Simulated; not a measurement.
# SbPt: which structure is lowest, part 3 of 3

Which of 2 starting structures gives the lowest energy for SbPt? Each is relaxed alike.

DFT PBE, scalar-relativistic, plane waves, PAW.

### 8 Rough relaxation on the coarse mesh (candidate B)


input.yaml reads:

```yaml
crystal:
  lattice:
    - [0.0, 2.7317055881, 2.7317055881]
    - [2.7317055881, 0.0, 2.7317055881]
    - [2.7317055881, 2.7317055881, 0.0]
  atoms:
    - { symbol: Sb, position: [0.0, 0.0, 0.0] }
    - { symbol: Pt, position: [0.5, 0.5, 0.5] }
basis:
  ecutwfc: 420
kpoints:
  mp_grid: { grid: [6, 6, 6] }
hamiltonian:
  xc: pbe
scf:
  occupations: { method: gaussian, width: 0.1 }
  lower_state_search: "off"
output:
  forces: true
  stress: true
  eigenvalues: true
relax:
  adjacent_minimum: "off"
  f_tol: 0.04
  max_steps: 70
  cell: { stress_tol: 0.4 }
```

Run with:

```
dft run input.yaml --threads 1 --pin off --max-ram 2560MiB --backend cpu --events-out ev --progress --plain --runs-dir out
```

Log:

```text
Warning: RAYON_NUM_THREADS=1 ignored (pool sized by the plan → 1); use --threads N
Engine: dft, x86_64-unknown-linux-gnu
Pseudopotentials: kind: paw
Pseudopotential: Sb, paw, valence charge 15, recommended cutoff 420 eV (normal), Sb.paw
Pseudopotential: Pt, paw, valence charge 18, recommended cutoff 420 eV (normal), Pt.paw
Functional definition: PBE
  parameter kappa = 0.804
  parameter beta = 0.06672455060314922
  exchange = pbe_x(kappa = kappa, mu = beta*pi^2/3)
  correlation = pbe_c(beta = beta)
Crystal: 2 atoms, lattice volume = 40.769 Å³
Basis set: ecut = 420 eV, 821 PW (Γ), exchange–correlation on 54×54×54 points (8 copies of the dense FFT grid, shifted against one another)
Bands: 21, of which v1, the nominal top of the filled ones, is band 17 counted from 1 (16 counted from 0)
Symmetry: 48 space group operations
Space group: Fm-3m (ITA 225), of the structure as read, at distance tolerance 3.4e-5 Å
k-points: 16 of 216
Non-local potential: Sb, projectors of the file, l = 0: 2, l = 1: 2, l = 2: 2, l = 3: 2
Non-local potential: Pt, projectors of the file, l = 0: 3, l = 1: 2, l = 2: 2, l = 3: 1
PAW form: soft (Blöchl's): semilocal exchange-correlation on the pseudo side does not see the compensation charge
PAW one-centre angular grid: Sb, 590 points (default); XC on 64 Gauss nodes
PAW one-centre angular grid: Pt, 590 points (default); XC on 64 Gauss nodes
Initial density: superposition of atomic densities (neutral atoms: chi_scale 0, normalization atom), corrected by the library's trained network
Initial wavefunctions: pseudopotential atomic-orbital guess
Functional: x = pbe(κ = 0.804, μ = 0.2195149727645171), c = pbe(β = 0.06672455060314922)
SCF iter   1: F=—  HF=-19007.981856 eV  |F-HF|=—  |Δ(HF+E_count)|=         —  Δρ=3.89e-3  dr2=8.28e-3  ethr=1.77e-3  ⟨swp⟩=5.4  Hψ=1519  notcnv=0
preconditioner: auto → Kerker (q_TF=auto, 2.634 Å⁻¹)  [metal: Δε(μ)=0.068 eV  Ē_g=9.650 eV  σ=0.100 eV  W_gap=0.35  n_scr=14 (ndim 8)  ℏωp=22.5 eV  f_vac=0.000  D(μ)=2.16/eV (n_scr^D=14)]
SCF iter   2: F=—  HF=-19007.979934 eV  |F-HF|=—  |Δ(HF+E_count)|=   1.92e-3  Δρ=1.42e-3  dr2=6.27e-4  ethr=2.51e-5  ⟨swp⟩=2.0  Hψ=534  notcnv=0
SCF iter   3: F=—  HF=-19007.979920 eV  |F-HF|=—  |Δ(HF+E_count)|=   1.37e-5  Δρ=5.94e-4  dr2=7.66e-5  ethr=1.90e-6  ⟨swp⟩=2.0  Hψ=401  notcnv=0
SCF iter   4: F=—  HF=-19007.979926 eV  |F-HF|=—  |Δ(HF+E_count)|=   5.66e-6  Δρ=9.15e-5  dr2=4.77e-6  ethr=2.32e-7  ⟨swp⟩=2.2  Hψ=575  notcnv=0
SCF iter   5: F=—  HF=-19007.979925 eV  |F-HF|=—  |Δ(HF+E_count)|=   4.99e-7  Δρ=3.05e-5  dr2=5.79e-7  ethr=1.45e-8  ⟨swp⟩=2.0  Hψ=432  notcnv=0  defer=1
SCF iter   6: F=-19007.979925 eV  HF=-19007.979925 eV  |F-HF|=1.53e-8  |Δ(HF+E_count)|=   7.05e-8  Δρ=9.49e-6  dr2=4.85e-8  ethr=3.03e-10  ⟨swp⟩=6.9  Hψ=1405  notcnv=0
SCF 1 converged in 6 iterations: F = -19007.979925 eV  dr2 = 4.85e-8
relax step   1: F+E_penalty+E_count = -19007.97992533 eV  Δ(F+E_penalty+E_count) = +0.000e0 eV  max|allowed force component| = 6.145e-29 eV/Å  Δτ_max = 0.0000 Å  P = +6.253 GPa  Ω = 40.769 Å³  (6 SCF iters, dr2 threshold 1.00e-7 eV, accepted)
Crystal: 2 atoms, lattice volume = 45.908 Å³
Basis set: ecut = 420 eV, 893 PW (Γ), exchange–correlation on 54×54×54 points (8 copies of the dense FFT grid, shifted against one another)
Initial density: handed on by an earlier stage of this run
Initial wavefunctions: those handed on with the density
iter 1 solved again at ethr=2.21e-4 eV; its pass at ethr=3.10e-3 eV (dr2=7.31e-2 eV) is discarded
SCF iter   1: F=—  HF=-19007.944543 eV  |F-HF|=—  |Δ(HF+E_count)|=         —  Δρ=1.03e-2  dr2=7.37e-2  ethr=2.21e-4  ⟨swp⟩=1.0  Hψ=1956  notcnv=0
preconditioner: auto → none  [insulator: Δε(μ)=0.224 eV  Ē_g=8.797 eV  σ=0.100 eV  W_gap=0.67  n_scr=14 (ndim 8)  ℏωp=21.2 eV  f_vac=0.003  D(μ)=3.02/eV (n_scr^D=26)  ε∞_Penn≈6.8]
SCF iter   2: F=—  HF=-19007.933239 eV  |F-HF|=—  |Δ(HF+E_count)|=   1.13e-2  Δρ=3.96e-3  dr2=9.14e-3  ethr=2.21e-4  ⟨swp⟩=1.2  Hψ=342  notcnv=0
SCF iter   3: F=—  HF=-19007.932056 eV  |F-HF|=—  |Δ(HF+E_count)|=   1.18e-3  Δρ=5.85e-4  dr2=1.37e-4  ethr=2.77e-5  ⟨swp⟩=2.0  Hψ=409  notcnv=0
SCF iter   4: F=—  HF=-19007.932090 eV  |F-HF|=—  |Δ(HF+E_count)|=   3.39e-5  Δρ=1.07e-4  dr2=1.35e-6  ethr=4.14e-7  ⟨swp⟩=2.3  Hψ=518  notcnv=0
iter 5 did not close the SCF: its close was put off for the readings that it lacked (scf_convergence_deferred on its scf_iter line)
SCF iter   5: F=-19007.932093 eV  HF=-19007.932093 eV  |F-HF|=1.38e-7  |Δ(HF+E_count)|=   2.35e-6  Δρ=2.31e-5  dr2=7.31e-8  ethr=4.08e-9  ⟨swp⟩=2.0  Hψ=549  notcnv=0
SCF iter   6: F=-19007.932093 eV  HF=-19007.932093 eV  |F-HF|=3.35e-10  |Δ(HF+E_count)|=   1.70e-7  Δρ=2.67e-6  dr2=1.77e-9  ethr=2.22e-10  ⟨swp⟩=3.2  Hψ=1320  notcnv=0
SCF 2 converged in 6 iterations: F = -19007.932093 eV  dr2 = 1.77e-9
relax step   2: F+E_penalty+E_count = -19007.93209268 eV  Δ(F+E_penalty+E_count) = +4.783e-2 eV  max|allowed force component| = 4.306e-29 eV/Å  Δτ_max = 0.0000 Å  P = -7.382 GPa  Ω = 45.908 Å³  energy of the carried Pulay correction = -2.137e-3 eV  (6 SCF iters, dr2 threshold 2.00e-7 eV, rejected (line search))
Crystal: 2 atoms, lattice volume = 42.975 Å³
Basis set: ecut = 420 eV, 869 PW (Γ), exchange–correlation on 54×54×54 points (8 copies of the dense FFT grid, shifted against one another)
iter 1 solved again at ethr=5.69e-5 eV; its pass at ethr=3.10e-3 eV (dr2=1.88e-2 eV) is discarded
SCF iter   1: F=—  HF=-19008.016800 eV  |F-HF|=—  |Δ(HF+E_count)|=         —  Δρ=5.57e-3  dr2=1.89e-2  ethr=5.69e-5  ⟨swp⟩=1.0  Hψ=1835  notcnv=0
preconditioner: auto → Kerker (q_TF=auto, 2.611 Å⁻¹)  [metal: Δε(μ)=0.065 eV  Ē_g=9.233 eV  σ=0.100 eV  W_gap=0.34  n_scr=14 (ndim 8)  ℏωp=21.9 eV  f_vac=0.000  D(μ)=2.20/eV (n_scr^D=14)]
SCF iter   2: F=—  HF=-19008.013257 eV  |F-HF|=—  |Δ(HF+E_count)|=   3.54e-3  Δρ=1.96e-3  dr2=1.22e-3  ethr=5.69e-5  ⟨swp⟩=2.1  Hψ=390  notcnv=0
SCF iter   3: F=—  HF=-19008.013284 eV  |F-HF|=—  |Δ(HF+E_count)|=   2.71e-5  Δρ=9.01e-4  dr2=1.77e-4  ethr=3.70e-6  ⟨swp⟩=1.9  Hψ=386  notcnv=0
SCF iter   4: F=—  HF=-19008.013322 eV  |F-HF|=—  |Δ(HF+E_count)|=   3.73e-5  Δρ=1.37e-4  dr2=9.76e-6  ethr=5.36e-7  ⟨swp⟩=2.2  Hψ=583  notcnv=0
SCF iter   5: F=—  HF=-19008.013327 eV  |F-HF|=—  |Δ(HF+E_count)|=   5.80e-6  Δρ=4.86e-5  dr2=1.59e-6  ethr=2.96e-8  ⟨swp⟩=2.0  Hψ=452  notcnv=0
SCF iter   6: F=—  HF=-19008.013322 eV  |F-HF|=—  |Δ(HF+E_count)|=   5.18e-6  Δρ=9.75e-6  dr2=4.21e-8  ethr=4.83e-9  ⟨swp⟩=2.1  Hψ=463  notcnv=0
SCF iter   7: F=—  HF=-19008.013322 eV  |F-HF|=—  |Δ(HF+E_count)|=   1.73e-8  Δρ=2.46e-6  dr2=1.90e-9  ethr=1.28e-10  ⟨swp⟩=2.0  Hψ=525  notcnv=0
SCF iter   8: F=-19008.013322 eV  HF=-19008.013322 eV  |F-HF|=1.09e-11  |Δ(HF+E_count)|=  9.75e-10  Δρ=4.04e-7  dr2=5.40e-11  ethr=3.88e-12  ⟨swp⟩=4.6  Hψ=1075  notcnv=0
SCF 3 converged in 8 iterations: F = -19008.013322 eV  dr2 = 5.40e-11
relax step   3: F+E_penalty+E_count = -19008.01332217 eV  Δ(F+E_penalty+E_count) = -3.340e-2 eV  max|allowed force component| = 5.966e-29 eV/Å  Δτ_max = 0.0000 Å  P = -0.883 GPa  Ω = 42.975 Å³  energy of the carried Pulay correction = -9.496e-4 eV  (8 SCF iters, accepted)
Crystal: 2 atoms, lattice volume = 42.689 Å³
iter 1 solved again at ethr=5.22e-7 eV; its pass at ethr=3.10e-3 eV (dr2=1.72e-4 eV) is discarded
SCF iter   1: F=—  HF=-19008.014340 eV  |F-HF|=—  |Δ(HF+E_count)|=         —  Δρ=5.44e-4  dr2=1.79e-4  ethr=5.22e-7  ⟨swp⟩=2.0  Hψ=1739  notcnv=0
preconditioner: auto → Kerker (q_TF=auto, 2.614 Å⁻¹)  [metal: Δε(μ)=0.049 eV  Ē_g=9.317 eV  σ=0.100 eV  W_gap=0.26  n_scr=14 (ndim 8)  ℏωp=22.0 eV  f_vac=0.000  D(μ)=2.31/eV (n_scr^D=14)]
SCF iter   2: F=—  HF=-19008.014308 eV  |F-HF|=—  |Δ(HF+E_count)|=   3.19e-5  Δρ=2.03e-4  dr2=1.24e-5  ethr=5.22e-7  ⟨swp⟩=2.1  Hψ=404  notcnv=0
SCF iter   3: F=—  HF=-19008.014308 eV  |F-HF|=—  |Δ(HF+E_count)|=   9.36e-8  Δρ=9.13e-5  dr2=2.02e-6  ethr=3.74e-8  ⟨swp⟩=1.4  Hψ=347  notcnv=0
SCF iter   4: F=-19008.014309 eV  HF=-19008.014309 eV  |F-HF|=3.68e-8  |Δ(HF+E_count)|=   3.15e-7  Δρ=1.26e-5  dr2=8.80e-8  ethr=6.06e-10  ⟨swp⟩=3.9  Hψ=1636  notcnv=0
SCF 4 converged in 4 iterations: F = -19008.014309 eV  dr2 = 8.80e-8
relax step   4: F+E_penalty+E_count = -19008.01430867 eV  Δ(F+E_penalty+E_count) = -9.865e-4 eV  max|allowed force component| = 7.100e-30 eV/Å  Δτ_max = 0.0000 Å  P = -0.083 GPa  Ω = 42.689 Å³  energy of the carried Pulay correction = -8.294e-4 eV  (4 SCF iters, dr2 threshold 2.00e-7 eV, accepted)
Initial wavefunctions: pseudopotential atomic-orbital guess (no wavefunctions were taken with the density)
iter 1 solved again at ethr=2.45e-8 eV; its pass at ethr=3.10e-3 eV (dr2=8.10e-6 eV) is discarded
SCF iter   1: F=—  HF=-19008.014983 eV  |F-HF|=—  |Δ(HF+E_count)|=         —  Δρ=9.99e-5  dr2=6.20e-7  ethr=2.45e-8  ⟨swp⟩=4.1  Hψ=2465  notcnv=0
preconditioner: auto → Kerker (q_TF=auto, 2.614 Å⁻¹)  [metal: Δε(μ)=0.047 eV  Ē_g=9.321 eV  σ=0.100 eV  W_gap=0.25  n_scr=14 (ndim 8)  ℏωp=22.0 eV  f_vac=0.000  D(μ)=2.32/eV (n_scr^D=14)]
SCF iter   2: F=—  HF=-19008.014992 eV  |F-HF|=—  |Δ(HF+E_count)|=   8.93e-6  Δρ=5.22e-5  dr2=1.88e-7  ethr=1.88e-9  ⟨swp⟩=1.9  Hψ=564  notcnv=0
SCF iter   3: F=—  HF=-19008.014994 eV  |F-HF|=—  |Δ(HF+E_count)|=   1.95e-6  Δρ=4.46e-6  dr2=9.70e-9  ethr=5.71e-10  ⟨swp⟩=2.2  Hψ=565  notcnv=0
SCF iter   4: F=—  HF=-19008.014994 eV  |F-HF|=—  |Δ(HF+E_count)|=   5.12e-9  Δρ=2.12e-6  dr2=2.49e-9  ethr=3.88e-12  ⟨swp⟩=5.8  Hψ=1315  notcnv=0
SCF iter   5: F=-19008.014994 eV  HF=-19008.014994 eV  |F-HF|=0.00e0  |Δ(HF+E_count)|=   1.71e-9  Δρ=5.14e-7  dr2=1.11e-10  ethr=3.88e-12  ⟨swp⟩=4.1  Hψ=1050  notcnv=0
SCF 5 converged in 5 iterations: F = -19008.014994 eV  dr2 = 1.11e-10
relax step   5: F+E_penalty+E_count = -19008.01499384 eV  Δ(F+E_penalty+E_count) = -6.852e-4 eV  max|allowed force component| = 2.012e-29 eV/Å  Δτ_max = 0.0000 Å  P = -0.099 GPa  Ω = 42.689 Å³  stress off target by 9.93e-2 GPa  SCF on the basis re-selected at this cell (its energy is not comparable with the rows above)  (5 SCF iters)
basis re-selected at this cell: Δ(F+E_penalty+E_count) = -6.852e-4 eV, ΔP = -0.017 GPa vs the last step (what re-selecting the basis moved, of the pressure what is left beyond the Pulay correction that the steps carried, after the strain that the cell walked since its last selection, with what the two solves' SCF thresholds leave and, on support functions, any second-order correction that the steps lacked; it is no measure of the basis error at this ecutwfc). This SCF's stress stands 9.93e-2 GPa from its target on what of the cell is left free (relax.cell.stress_tol is 4.00e-1 GPa) and its largest allowed force component is 2.01e-29 eV/Å (relax.f_tol is 4.00e-2 eV/Å): within both
SCF converged after 5 iterations
Free energy (F): -19008.014994 eV
Harris-Foulkes:  -19008.014994 eV  (|F-HF|=0.00e0)
Internal energy: -19008.003389 eV  (E = F + TS)
E sigma→0 (E₀):  -19008.009192 eV
Entropy (-TS):   -0.011605 eV (-5.802 meV/atom)
Fermi energy:    15.255287 eV
--- Per-component energies (eV) ---
  E_band       = -360.332836
  E_kinetic    = 847.111594
  E_local      = -3328.600439  (includes V_loc(G=0)·N_el)
  E_nonlocal   = 564.171360
  E_hartree    = 1372.354310
  E_xc         = -400.769242
  E_vxc        = -399.851822  (∫ρ·V_xc dr)
  E_paw        = -14032.014274  (= ΣΔE_a)
  E_vpaw       = -787.872266  (= ΣTr[D̂ρ^β])
  E_aug_tail   = 0.000193  (compensation charges beyond the density's cutoff)
  E_ewald      = -4030.256892
  E_smearing   = -0.011605  (= −TS)
  E_closure    = 0.000000  (closes the sum)
  Σ components = -19008.014994   (vs F -19008.014994, Δ=0.00e0)
--- Forces (eV/Å), atoms counted from 1 ---
  atom   1  Sb     0.00000000    -0.00000000     0.00000000
  atom   2  Pt     0.00000000    -0.00000000    -0.00000000
  max |Σ_I F_I| component: 3.84e-29 eV/Å
--- Stress (GPa, compression-positive) ---
       -0.099267       0.000000       0.000000
        0.000000      -0.099267       0.000000
        0.000000       0.000000      -0.099267
  P = ⅓ Tr σ = -0.0993 GPa (-0.993 kbar)
--- Band table (eV; the first three rows and the last of 16) ---
  k-point 0: bands = ["-82.8901", "-37.1425", "-37.1425", "-37.1425", "-13.9427", "-13.9427", "-13.9221", "-13.9221", "-13.9221", "3.1626", "12.0571", "12.0571", "12.0571", "12.1193", "12.1193", "16.5256", "16.5256", "16.5256", "19.8293", "23.2921", "25.9858"]
  k-point 1: bands = ["-82.8901", "-37.1442", "-37.1429", "-37.1429", "-13.9399", "-13.9399", "-13.9208", "-13.9193", "-13.9193", "3.5738", "11.6345", "11.6345", "11.6437", "12.2251", "12.2251", "14.6959", "17.3072", "17.3072", "21.4647", "22.9721", "24.2786"]
  k-point 2: bands = ["-82.8900", "-37.1475", "-37.1437", "-37.1437", "-13.9351", "-13.9351", "-13.9182", "-13.9130", "-13.9130", "4.7182", "9.9232", "10.9348", "10.9348", "12.5745", "12.5745", "13.4191", "18.7848", "18.7848", "20.2270", "22.2140", "22.2140"]
  k-point 15: bands = ["-82.8900", "-37.1476", "-37.1459", "-37.1454", "-13.9444", "-13.9318", "-13.9220", "-13.9090", "-13.9029", "5.6808", "10.7551", "10.8621", "11.0564", "13.0808", "13.2529", "13.4217", "13.8494", "14.1999", "19.5533", "23.2976", "25.0661"]
--- Relaxed structure (4 steps of the walk, 3 accepted, 1 SCFs on fresh bases) ---
  F+E_penalty+E_count = -19008.01499384 eV   max|allowed force component| = 2.012e-29 eV/Å   (the final SCF, on the basis selected at the relaxed cell)
  cell:  # Å, volume = 42.6895 Å³
    - [1.8534415769657713e-33, 2.7739390279546727, 2.7739390279546727]
    - [2.7739390279546727, 1.2228892878949416e-33, 2.7739390279546727]
    - [2.7739390279546727, 2.7739390279546727, 2.0572564582815947e-33]
  atoms:
    - { symbol: Sb, position: [1.529575847382852e-46, -1.5212266342421162e-46, -1.5780012835991216e-46] }
    - { symbol: Pt, position: [0.5, 0.5, 0.5] }
```

Run time: 8.1 s. Hardware: 1 thread of AMD EPYC 7R43 (Zen 3), shared host; peak memory 0.36 GiB.

Step by step:

| step | E - E(step 1) (eV/cell) | largest force component (eV/Å) | pressure (GPa) | volume (Å³) |
| --- | --- | --- | --- | --- |
| 1 | 0.0000 | 0.0000 | 6.25 | 40.77 |
| 2 | 0.0478 | 0.0000 | -7.38 | 45.91 |
| 3 | -0.0334 | 0.0000 | -0.88 | 42.98 |
| 4 | -0.0344 | 0.0000 | -0.08 | 42.69 |
| 5 | -0.0351 | 0.0000 | -0.10 | 42.69 |

Step 1 is the start. Step 5 repeats the geometry before it on a plane-wave basis chosen anew for that cell, so its energy need not be comparable with the rows above. Step 2 was tried and not accepted.

Lengths and angles in the start's conventional setting:

|  | before | after | change |
| --- | --- | --- | --- |
| a (Å) | 5.463 | 5.548 | +1.5 % |
| b (Å) | 5.463 | 5.548 | +1.5 % |
| c (Å) | 5.463 | 5.548 | +1.5 % |
| volume (Å³/atom) | 20.38 | 21.34 | +4.7 % |
| shortest distance (Å) | 2.732 | 2.774 | +1.5 % |
| space group (0.01 Å) | Fm-3m | Fm-3m | same |

Forces and stress were held to the start's 48 operations: a distortion of lower symmetry was not tested.

### 9 Relaxing cell and atoms (candidate B)

input.yaml reads:

```yaml
crystal:
  lattice:
    - [0.0, 2.773939028, 2.773939028]
    - [2.773939028, 0.0, 2.773939028]
    - [2.773939028, 2.773939028, 0.0]
  atoms:
    - { symbol: Sb, position: [0.0, 0.0, 0.0] }
    - { symbol: Pt, position: [0.5, 0.5, 0.5] }
basis:
  ecutwfc: 420
kpoints:
  mp_grid: { grid: [18, 18, 18] }
hamiltonian:
  xc: pbe
scf:
  occupations: { method: gaussian, width: 0.1 }
output:
  forces: true
  stress: true
  eigenvalues: true
relax:
  adjacent_minimum: "off"
  f_tol: 0.01
  max_steps: 80
  cell: { stress_tol: 0.05 }
```

Run with:

```
dft run input.yaml --threads 1 --pin off --max-ram 2560MiB --backend cpu --events-out ev --progress --plain --runs-dir out
```

Log (excerpt; [...] marks lines left out):

```text
Warning: RAYON_NUM_THREADS=1 ignored (pool sized by the plan → 1); use --threads N
[...]
[... 4 set-up lines as earlier in the session ...]
[...]
Crystal: 2 atoms, lattice volume = 42.689 Å³
[...]
  F+E_penalty+E_count = -19008.05233563 eV   max|allowed force component| = 3.155e-29 eV/Å   (the final SCF, on the basis selected at the relaxed cell)
  cell:  # Å, volume = 42.7293 Å³
    - [-1.0318128366613568e-33, 2.774802042599796, 2.774802042599796]
    - [2.774802042599796, 0.0, 2.774802042599796]
    - [2.774802042599796, 2.774802042599796, -2.1018409635694294e-34]
  atoms:
    - { symbol: Sb, position: [3.486168582700937e-47, -3.880829176968967e-47, -5.06481095977306e-47] }
    - { symbol: Pt, position: [0.5, 0.5, 0.5] }
```

It took 59 s on 1 thread of AMD EPYC 7R43 (Zen 3), shared host; peak memory 0.5 GiB.

The steps of the relaxation:

```
step  E - E(step 1) (eV/cell)  largest force component (eV/Å)  pressure (GPa)  volume (Å³)
   1                   0.0000                          0.0000            0.11        42.69
   2                   0.0001                          0.0000           -0.20        42.80
   3                   0.0000                          0.0000            0.00        42.73
   4                   0.0000                          0.0000            0.00        42.73
```

Step 1 is the start. Step 4 repeats the geometry before it on a plane-wave basis chosen anew for that cell, so its energy need not be comparable with the rows above. Step 2 was tried and not accepted.

Lengths and angles in the start's conventional setting:

|  | before | after | change |
| --- | --- | --- | --- |
| a (Å) | 5.548 | 5.550 | 0.0 % |
| b (Å) | 5.548 | 5.550 | 0.0 % |
| c (Å) | 5.548 | 5.550 | 0.0 % |
| volume (Å³/atom) | 21.34 | 21.36 | +0.1 % |
| shortest distance (Å) | 2.774 | 2.775 | 0.0 % |
| space group (0.01 Å) | Fm-3m | Fm-3m | same |

The run keeps the 48 symmetry operations of the start, so it could not have lowered the symmetry.

### 10 Changing settings: mp_grid.grid [12, 12, 12], chi_scale 0.3

input.yaml reads:

```yaml
crystal:
  lattice:
    - [0.0, 2.7748020426, 2.7748020426]
    - [2.7748020426, 0.0, 2.7748020426]
    - [2.7748020426, 2.7748020426, 0.0]
  atoms:
    - { symbol: Sb, position: [0.0, 0.0, 0.0] }
    - { symbol: Pt, position: [0.5, 0.5, 0.5] }
basis:
  ecutwfc: 420
kpoints:
  mp_grid: { grid: [12, 12, 12] }
hamiltonian:
  xc: pbe
scf:
  occupations: { method: gaussian, width: 0.1 }
  initial_density: { chi_scale: 0.3 }
output:
  forces: true
  eigenvalues: true
  stress: true
```

Run with:

```
dft run input.yaml --threads 1 --pin off --max-ram 2560MiB --backend cpu --events-out ev --progress --plain --runs-dir out
```

Log (excerpt; [...] marks lines left out):

```text
Warning: RAYON_NUM_THREADS=1 ignored (pool sized by the plan → 1); use --threads N
[...]
[... 4 set-up lines as earlier in the session ...]
[...]
Crystal: 2 atoms, lattice volume = 42.729 Å³
[...]
Entropy (-TS):   -0.004216 eV (-2.108 meV/atom)
Fermi energy:    15.243973 eV
[...]
--- Forces (eV/Å), atoms counted from 1 ---
  atom   1  Sb    -0.00000000     0.00000000    -0.00000000
  atom   2  Pt     0.00000000     0.00000000     0.00000000
[...]
--- Stress (GPa, compression-positive) ---
       -0.021934       0.000000       0.000000
       -0.000000      -0.021934       0.000000
        0.000000       0.000000      -0.021934
  P = ⅓ Tr σ = -0.0219 GPa (-0.219 kbar)
--- Band table (eV; the first three rows and the last of 72) ---
[... band rows left out ...]
[...]
```

Wall time 6.2 s (1 thread of AMD EPYC 7R43 (Zen 3), shared host); peak memory 0.37 GiB.

| run | ending | energy change | pressure (GPa) | gap (eV) | force (eV/Å) | cycles | time |
| --- | --- | --- | --- | --- | --- | --- | --- |
| step 9 | converged | 0 | 0.0 | 0.00 | 0.00 | - | 59 s |
| variant | converged | -1.1 meV/atom | 0.0 | 0.00 | 0.00 | 8 | 6.2 s |

Changing the k-point mesh and start moves the energy by -1.1 meV/atom. The energy is not variational in the mesh, so the sign tells nothing. Of the settings changed, the mesh is the one that moves energies this far.

### 11 What came out

This closing draws on all 3 parts.

Formation energies count from the elements, computed with the same settings in runs not shown here.

| candidate | start | space group at the end | atoms | volume (Å³/atom) | energy above the lowest (meV/atom) | gap on the mesh (eV) | formation energy (eV/atom) |
| --- | --- | --- | --- | --- | --- | --- | --- |
| B | rock salt type (Fm-3m, No. 225) | Fm-3m | 2 | 21.36 | 0.0 | 0.00 | -0.272 |
| A | CuAu (L1_0) type (P4/mmm, No. 123) | P4/mmm | 2 | 20.01 | 204.4 | 0.00 | -0.068 |

In words: B (Fm-3m) is lowest, 204 meV/atom under A. Other structures, not tried here, may lie lower. With -0.27 eV/atom the lowest lies under the elements, which doesn't yet make it stable against other compounds of them. The runs treat Pt, Sb without spin-orbit coupling.
